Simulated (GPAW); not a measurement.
Crystal: MgB.

```
Mg B
1.0
     2.89515    0.00000    0.00000
     0.00000    2.89515    0.00000
     0.00000    0.00000    2.89515
Mg B
1 1
Direct
  0.00000 0.00000 0.00000
  0.50000 0.50000 0.50000
```

The cell was built by a generator and needn't be a form met in nature.

- Program: GPAW 26.7.0
- Task: relaxation of cell and atoms
- Functional: LDA
- Potentials or basis: the program's PAW data sets (release 1.2.1) made for this functional
- Cutoff: 800 eV
- Basis: pw
- k mesh: 9 × 9 × 9
- Occupations: fermi-dirac, width 0.05 eV
- Spin: no spin polarisation

At the start: pressure -5.2 GPa; volume 12.13 Å³/atom.

Q: How do energy, volume and symmetry change on relaxing?

A: Over 4 steps the energy falls by 11.7 meV/atom and the volume is 11.41 Å³/atom (-5.9 %); space group Pm-3m (No. 221, to 0.05 Å).

The path:
```csv
step,energy change (eV),largest force (eV/Å),pressure (GPa),volume (Å³)
1,0.0000,0.0000,-5.19,24.27
2,-0.0060,0.0000,-4.57,24.06
3,-0.0231,0.0000,0.46,22.71
4,-0.0234,0.0000,-0.03,22.83
```

Final structure:
```
CELL_PARAMETERS angstrom
2.83667 0.00000 0.00000
0.00000 2.83667 0.00000
0.00000 0.00000 2.83667
ATOMIC_POSITIONS crystal
Mg 0.00000 0.00000 0.00000
B 0.50000 0.50000 0.50000
```

Caveat: the real-space grid changes only in steps as the cell moves.

The LDA cell relaxation behind this (2 atoms in its input) took 23 s of wall time on one thread of Arm Neoverse V2. The host was shared with other jobs, which can slow a run.
